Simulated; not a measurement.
Predict the output of the script below (unnamed code's Python interface).

`methods_ch4fsb.py`
```python
'''One geometry of CH4FSb, method by method.'''

import argparse

import dft
from ase import Atoms

parser = argparse.ArgumentParser(description='One geometry of CH4FSb, method by method.')
parser.add_argument('--basis-set', required=True, help='basis')
args = parser.parse_args()

atoms = Atoms(['F', 'C', 'Sb', 'H', 'H', 'H', 'H'], positions=[
    (-1.6371, 0.1125, -0.9034),
    (-0.5504, -0.4711, -0.4472),
    (0.9678, 1.0076, -0.128),
    (-0.1226, -1.1982, -1.198),
    (-0.7733, -0.9931, 0.4902),
    (0.1878, 1.6165, 1.3286),
    (1.9891, -0.1423, 0.812),
])
molecule = dft.Crystal.molecule_from_ase(atoms)

base = molecule.calculation().basis(gaussian=args.basis_set)

methods = ['mp2', 'ccsd', 'ccsd_t']
batch = dft.Session.batch([base.correlation(m).input() for m in methods])
reports = sorted(batch.plan().execute().molecular_reports, key=lambda each: each['member'])
print(f'Hartree-Fock reference {reports[0]["reference_energy_ev"] / 27.211386246:.6f} Ha')
best = reports[-1]['free_energy_ev'] - reports[-1]['reference_energy_ev']
for method, each in zip(methods, reports):
    gained = each['free_energy_ev'] - each['reference_energy_ev']
    print(f'{method:8s} total {each["free_energy_ev"] / 27.211386246:.6f} Ha  correlation {gained:9.4f} eV  ({100 * gained / best:.1f} % of the last)')
```

```console
$ python methods_ch4fsb.py --basis-set def2-SVP
Hartree-Fock reference -378.724369 Ha
mp2      total -379.172274 Ha  correlation  -12.1881 eV  (90.1 % of the last)
ccsd     total -379.209695 Ha  correlation  -13.2064 eV  (97.7 % of the last)
ccsd_t   total -379.221240 Ha  correlation  -13.5205 eV  (100.0 % of the last)
```

Total energies depend on the basis set; only differences at equal settings carry meaning. The geometry is a force-field or estimated start, not a minimum of this method, and the basis set is short of its limit. A lower total doesn't mark the better method: functionals have no common bound, and MP2 and coupled cluster aren't variational. Inner cores stay frozen; a filled d shell under the valence of the heavier atoms is correlated with it.

(A comment or docstring line of the script was reworded after the run, the code is as it ran; lines on the test bed's own set-up are left out of the output.)

Timing: the run behind this (7 atoms in its input) took 11 s of wall time on one thread of Arm Neoverse V1. The host was shared, so the time is rough. The program was a development build.
